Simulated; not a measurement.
# YHg2: phonon spectrum

Program: an electronic-structure code. Level of theory: DFT PBEsol, scalar-relativistic, plane waves, PAW. These are calculated values, not measurements.

**1. The system as given**

Symmetry: P6/mmm, No. 191, hexagonal system. Conventional cell: a = 4.842 Å, b = 4.842 Å, c = 3.397 Å, α = 90.00°, β = 90.00°, γ = 120.00°. Y (site symmetry 6/mmm) has 12 Hg at 3.27 Å and 2 Y at 3.40 Å as nearest neighbours. Hg (site symmetry -6m2) has 3 Hg at 2.80 Å as nearest neighbours.

Structure file:

```cif
data_structure
_symmetry_space_group_name_H-M 'P 1'
_symmetry_Int_Tables_number 1
_cell_length_a 4.8416
_cell_length_b 4.8416
_cell_length_c 3.3971
_cell_angle_alpha 90.000
_cell_angle_beta 90.000
_cell_angle_gamma 120.000
_cell_volume 68.96
loop_
_atom_site_label
_atom_site_type_symbol
_atom_site_fract_x
_atom_site_fract_y
_atom_site_fract_z
_atom_site_occupancy
Y1 Y 0.00000 0.00000 0.00000 1
Hg1 Hg 0.33333 0.66667 0.50000 1
Hg2 Hg 0.66667 0.33333 0.50000 1
```

It is the result of an earlier relaxation at this level (volume 22.99 Å³/atom; gap on the mesh: none (metal)).

**2. Relaxing to 0.001 eV/Å, with the smearing for a metal**

Response functions are second derivatives at a minimum, so forces and stress are first brought close to zero on the mesh and occupations that the response runs use.

File input.yaml:

```yaml
crystal:
  lattice:
    - [4.8415874305, 0.0, 0.0]
    - [-2.4207937153, 4.1929377095, 0.0]
    - [0.0, 0.0, 3.3971429921]
  atoms:
    - { symbol: "Y", position: [0.0, 0.0, 0.0] }
    - { symbol: Hg, position: [0.3333333333, 0.6666666667, 0.5] }
    - { symbol: Hg, position: [0.6666666667, 0.3333333333, 0.5] }
basis:
  ecutwfc: 420
kpoints:
  mp_grid: { grid: [12, 12, 12] }
hamiltonian:
  xc: pbesol
scf:
  occupations: { method: fermi_dirac, width: 0.15 }
output:
  forces: true
  stress: true
  eigenvalues: true
  write_density: true
  write_potential: true
  elf: true
  volumetric_format: npy
relax:
  adjacent_minimum: "off"
  f_tol: 0.001
  max_steps: 60
  cell: { stress_tol: 0.01 }
```

Launch:

```sh
dft run input.yaml --threads 2 --pin off --max-ram 6144MiB --backend cpu --events-out ev --progress --plain --runs-dir out
```

What time and memory should one allow on 2 threads of AMD EPYC 9R45 (Zen 5), shared host?

About 13 s, with a peak of 0.58 GiB.
